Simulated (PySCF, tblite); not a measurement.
# C₄H₃FO₄Si: geometry, infrared bands and NMR shifts

Wanted: the infrared bands and NMR shifts of C₄H₃FO₄Si (`C=C[Si]1(F)OC(=O)C(=O)O1`), by calculation.

The runs use tblite 0.8.0 and PySCF 2.14.0, with density-fitted response routines of our own; the level of theory stands in each step. All values are computed, except where a source is named. Atoms are numbered from 0 throughout.

### Step 1. Starting geometry

13 atoms, charge 0, multiplicity 1; geometry from: force field or distance geometry start.

Bonds of the start (Å): C0–C1 1.34, C1–Si2 1.83, Si2–F3 1.60, Si2–O4 1.64, O4–C5 1.35, C5–O6 1.22, C5–C7 1.57, C7–O8 1.21, C7–O9 1.36, O9–Si2 1.65, C0–H10 1.10, C0–H11 1.08, C1–H12 1.08.

### Step 2. Geometry optimisation with GFN2-xTB

What the job is given:

```
{"job": {"kind": "relax", "xc": "GFN2-xTB", "basis": "xTB"}, "charge": 0, "multiplicity": 1}
C     -2.164700    -0.052400     0.973700
C     -1.629800    -0.775500    -0.016200
Si     0.037500    -0.593200    -0.736800
F      0.145000    -1.498500    -2.050200
O      1.274100    -0.936200     0.286900
C      2.105500     0.120100     0.368100
O      3.120000     0.162800     1.043500
C      1.590100     1.312800    -0.506100
O      2.134300     2.386800    -0.604300
O      0.432000     0.957600    -1.122600
H     -3.182800    -0.269400     1.323300
H     -1.663800     0.775000     1.459400
H     -2.201900    -1.589400    -0.436500
```

Launch:

```bash
OMP_NUM_THREADS=1 python probes_run.py task.json out
```

One launch serves the whole session: the jobs run in the order shown.

The program printed:

```text
step      E/eV     max force
  0    -895.70667    2.629
  1    -895.72323    3.873
  2    -895.83675    0.490
  3    -895.85061    0.361
  4    -895.86474    0.317
  5    -895.86949    0.228
  6    -895.87588    0.304
  7    -895.87919    0.274
  8    -895.88150    0.102
  9    -895.88269    0.099
 10    -895.88322    0.075
 11    -895.88361    0.058
 12    -895.88386    0.037
 13    -895.88400    0.033
 14    -895.88413    0.039
 15    -895.88426    0.040
 16    -895.88438    0.029
 17    -895.88448    0.025
 18    -895.88459    0.036
 19    -895.88473    0.037
 20    -895.88491    0.034
 21    -895.88506    0.028
 22    -895.88515    0.025
 23    -895.88520    0.020
 24    -895.88526    0.020
 25    -895.88533    0.024
 26    -895.88539    0.026
 27    -895.88544    0.024
 28    -895.88550    0.024
 29    -895.88558    0.025
 30    -895.88568    0.026
 31    -895.88578    0.022
 32    -895.88584    0.018
 33    -895.88589    0.022
 34    -895.88595    0.029
 35    -895.88603    0.031
 36    -895.88611    0.024
 37    -895.88616    0.019
 38    -895.88621    0.020
 39    -895.88628    0.025
 40    -895.88638    0.028
 41    -895.88650    0.027
 42    -895.88661    0.024
 43    -895.88668    0.021
 44    -895.88673    0.017
 45    -895.88675    0.011
 46    -895.88676    0.005
```

Step by step: (not every step is listed)

```
step  energy from step 0 (eV)  largest force (eV/Å)
   0                   0.0000                2.6294
   1                  -0.0166                3.8731
   2                  -0.1301                0.4896
   3                  -0.1439                0.3606
   4                  -0.1581                0.3168
   5                  -0.1628                0.2279
   6                  -0.1692                0.3037
   7                  -0.1725                0.2741
   8                  -0.1748                0.1018
  11                  -0.1769                0.0579
  14                  -0.1775                0.0394
  17                  -0.1778                0.0255
  20                  -0.1782                0.0342
  23                  -0.1785                0.0205
  26                  -0.1787                0.0256
  29                  -0.1789                0.0249
  32                  -0.1792                0.0180
  35                  -0.1794                0.0314
  38                  -0.1795                0.0197
  41                  -0.1798                0.0266
  42                  -0.1799                0.0239
  43                  -0.1800                0.0211
  44                  -0.1801                0.0168
  45                  -0.1801                0.0112
  46                  -0.1801                0.0054
```

Close pairs (by a distance rule), those that changed most:

| bond | before (Å) | after (Å) | change (Å) |
| --- | --- | --- | --- |
| C1–Si2 | 1.825 | 1.863 | +0.038 |
| C5–O6 | 1.220 | 1.187 | -0.033 |
| C7–O8 | 1.208 | 1.187 | -0.021 |
| C5–C7 | 1.566 | 1.546 | -0.020 |
| C0–H10 | 1.098 | 1.078 | -0.020 |
| C7–O9 | 1.359 | 1.342 | -0.017 |
| Si2–O4 | 1.642 | 1.654 | +0.012 |
| C0–C1 | 1.337 | 1.328 | -0.010 |

The next job starts from the end point, and lists it.

### Step 3. Harmonic vibrations with GFN2-xTB

What the job is given:

```
{"job": {"kind": "ir", "xc": "GFN2-xTB", "basis": "xTB"}, "charge": 0, "multiplicity": 1}
C     -2.148062    -0.040376     0.968778
C     -1.666321    -0.805287    -0.003970
Si     0.018029    -0.631278    -0.781262
F      0.230066    -1.508753    -2.096082
O      1.299331    -0.921268     0.223022
C      2.105507     0.140667     0.379362
O      3.066532     0.159297     1.075645
C      1.573995     1.313309    -0.475981
O      2.051644     2.397137    -0.553840
O      0.464785     0.922723    -1.123207
H     -3.136296    -0.194299     1.370743
H     -1.580866     0.768098     1.400734
H     -2.282732    -1.599484    -0.401671
```

The program printed:

```text
mode    cm-1     km/mol
  1     -14.9      0.04
  2      62.2      2.16
  3      82.7      0.42
  4     137.3      4.66
  5     161.8      4.37
  6     204.2     16.51
  7     254.2     22.07
  8     325.0     10.75
  9     374.7      3.50
 10     434.3     59.36
 11     440.0     78.03
 12     482.7      2.86
 13     533.2     37.48
 14     597.5      1.23
 15     688.2      7.33
 16     771.7      0.00
 17     780.8     70.74
 18     861.2    243.69
 19     886.9    222.71
 20     932.3      8.37
 21     944.1    207.17
 22    1012.2     58.74
 23    1020.9     42.34
 24    1024.1     69.14
 25    1180.2    697.40
 26    1271.5      4.24
 27    1402.7     11.72
 28    1656.7     27.71
 29    1811.4    153.27
 30    1859.4    680.09
 31    3065.4      6.58
 32    3094.4      7.17
 33    3121.0     15.84
```

Which atoms move in the most intense modes:

```csv
cm⁻¹,km/mol,atoms
440,78.0,"Si2 23 %, C1 18 %, O9 10 %, O4 10 %"
781,70.7,"Si2 27 %, C1 18 %"
861,243.7,"O4 35 %, O9 34 %, Si2 18 %"
887,222.7,"Si2 43 %, F3 42 %"
944,207.2,"O9 25 %, O4 24 %, Si2 22 %"
1180,697.4,"C7 33 %, C5 33 %, O9 17 %, O4 17 %"
1811,153.3,"C5 31 %, C7 30 %, O6 19 %, O8 19 %"
1859,680.1,"C7 31 %, C5 31 %, O8 19 %, O6 19 %"
```

### Step 4. Shielding tensors: PBE0/pcSseg-1

Same as in step 3 but for these lines:

```diff
@@ -1,2 +1,2 @@
-{"job": {"kind": "ir", "xc": "GFN2-xTB", "basis": "xTB"}, "charge": 0, "multiplicity": 1}
+{"job": {"kind": "nmr", "xc": "PBE0", "basis": "pcSseg-1"}, "charge": 0, "multiplicity": 1}
 C     -2.148062    -0.040376     0.968778
```

Method: GIAO PBE0/pcSseg-1 NMR shielding, non-relativistic, gas phase.

The program printed:

```text
coarse grid: 13264 points
cycle   1  E = -843.3448295899  dE =  2.188e+00  |g| = 1.437e+00  |ddm| = 3.648e+00
cycle   2  E = -842.2109863550  dE =  1.134e+00  |g| = 2.916e+00  |ddm| = 2.696e+00
cycle   3  E = -843.6829355044  dE = -1.472e+00  |g| = 4.607e-01  |ddm| = 2.031e+00
cycle   4  E = -843.7171888623  dE = -3.425e-02  |g| = 1.661e-01  |ddm| = 3.770e-01
cycle   5  E = -843.7217291515  dE = -4.540e-03  |g| = 3.443e-02  |ddm| = 1.143e-01
cycle   6  E = -843.7219729325  dE = -2.438e-04  |g| = 9.481e-03  |ddm| = 2.775e-02
cycle   7  E = -843.7219890156  dE = -1.608e-05  |g| = 3.168e-03  |ddm| = 7.335e-03
cycle   8  E = -843.7219905868  dE = -1.571e-06  |g| = 7.815e-04  |ddm| = 2.336e-03
final grid: 129312 points
cycle   9  E = -843.8281983007  dE = -1.106e-05  |g| = 1.540e-02  |ddm| = 2.071e-02
cycle  10  E = -843.8281151563  dE =  8.314e-05  |g| = 2.660e-02  |ddm| = 2.338e-02
cycle  11  E = -843.8282370579  dE = -1.219e-04  |g| = 3.772e-03  |ddm| = 1.576e-02
cycle  12  E = -843.8282397671  dE = -2.709e-06  |g| = 4.889e-04  |ddm| = 2.504e-03
cycle  13  E = -843.8282398089  dE = -4.181e-08  |g| = 1.181e-04  |ddm| = 3.837e-04
cycle  14  E = -843.8282398122  dE = -3.275e-09  |g| = 2.727e-05  |ddm| = 1.079e-04
cycle  15  E = -843.8282398123  dE = -1.178e-10  |g| = 1.274e-05  |ddm| = 2.431e-05
converged SCF energy = -843.8282398123

GIAO shielding tensors (ppm)
atom      isotropic    diamagn.    paramagn.     s11        s22        s33       span
  0 C       30.539     254.971    -224.431   -103.709     21.024    174.303    278.011
  1 C       59.836     263.881    -204.045    -47.589     56.360    170.737    218.326
  2 Si     398.343     881.707    -483.364    354.719    379.843    460.466    105.746
  3 F      314.550     468.350    -153.800    271.253    287.712    384.686    113.433
  4 O      110.158     401.635    -291.477    -53.193    151.428    232.239    285.432
  5 C       30.567     250.053    -219.486    -70.009     59.700    102.009    172.017
  6 O     -141.402     394.883    -536.285   -446.349   -299.387    321.530    767.879
  7 C       30.238     249.804    -219.566    -70.479     59.797    101.397    171.876
  8 O     -141.352     395.061    -536.413   -447.302   -298.745    321.991    769.293
  9 O      112.973     402.020    -289.047    -49.754    156.143    232.530    282.284
 10 H       24.568      28.225      -3.657     21.479     24.272     27.954      6.475
 11 H       25.159      33.220      -8.060     20.820     24.518     30.140      9.321
 12 H       25.635      29.578      -3.943     24.175     25.063     27.668      3.493
```

Run time: 76 s. Hardware: 1 thread, shared host.

The references, computed at this level on geometries of the same kind, shield at (ppm): 1H TMS 31.72, 13C TMS 186.9, 29Si TMS 349.2, 19F CFCl3 170.9, 17O H2O 336.1. Their shielding less the atom's gives the shift. The references are single molecules in the gas phase, so shifts against H2O, NH3 or PH3 are not on the usual liquid scales. Atoms listed in one row are averaged.

```csv
atoms,environment,σ (ppm),δ (ppm),δ scaled to CDCl3
"C5, C7",carbonyl carbon,30.4,156.5,150.9
C0,terminal =CH2 carbon,30.5,156.4,150.7
C1,alkene CH,59.8,127.1,122.1
H10,hydrogen on a terminal =CH2 carbon,24.57,7.15,6.85
H11,hydrogen on a terminal =CH2 carbon,25.16,6.56,6.29
H12,hydrogen on an alkene CH,25.64,6.08,5.84
Si2,"silicon bonded to C, F, 2 O, in a 5-membered ring",398.3,-49.2,–
F3,fluorine bonded to Si,314.6,-143.6,–
"O6, O8",carbonyl oxygen,-141.4,477.5,–
"O4, O9","oxygen bonded to C, Si, in a 5-membered ring",111.6,224.5,–
```

The scaled column applies a straight-line fit of computed shieldings to shifts measured in CDCl3, and one for carbons that bear F (root-mean-square error 0.16 ppm for H, 1.9 ppm for C).

The run also stored atomic charges by several schemes (e):

```csv
atoms,Mulliken,IAO,Hirshfeld,ESP fit
C0,-0.11,-0.22,-0.04,-0.27
C1,-0.53,-0.48,-0.14,-0.41
Si2,1.39,1.67,0.58,1.05
F3,-0.38,-0.50,-0.18,-0.30
"O4, O9",-0.53,-0.59,-0.20,-0.46
"C5, C7",0.43,0.46,0.20,0.57
"O6, O8",-0.31,-0.36,-0.21,-0.44
```

Mayer bond orders: C0–C1 1.97, C1–Si2 0.93, Si2–F3 1.02, Si2–O4 0.91, O4–C5 1.00, C5–O6 2.08, C5–C7 0.93, C7–O8 2.08, C7–O9 1.00, O9–Si2 0.91.

Ring of atoms Si2, O4, C5, C7, O9: NICS(0) -2.0, NICS(1) -2.3, NICS(1)zz -1.6 ppm.

### Step 5. Results

```
                                 quantity                    value
strongest single infrared mode (GFN2-xTB)    1180 cm⁻¹, 697 km/mol
             zero-point energy (GFN2-xTB)            45.0 kcal/mol
   13C shifts against TMS (PBE0/pcSseg-1)  156.5, 156.4, 127.1 ppm
    1H shifts against TMS (PBE0/pcSseg-1)     7.15, 6.56, 6.08 ppm
  29Si shifts against TMS (PBE0/pcSseg-1)                -49.2 ppm
 19F shifts against CFCl3 (PBE0/pcSseg-1)               -143.6 ppm
   17O shifts against H2O (PBE0/pcSseg-1)         477.5, 224.5 ppm
```

Over 46 steps the energy fell by 0.180 eV; of the bonded pairs, C1–Si2 changed most, 1.825 to 1.863 Å. The lowest mode is slightly imaginary (15i cm⁻¹), a soft motion within the noise of the Hessian, so the minimum is not strictly shown. The strongest single mode, at 1180 cm⁻¹, is carried by C7, C5, O9, O4. Unscaled tight-binding wavenumbers are off by several per cent, some by more. Its intensities can rank the bands wrongly. At PBE0/pcSseg-1: The largest span, 769 ppm, is at O6, O8, where the paramagnetic term is -536 ppm.
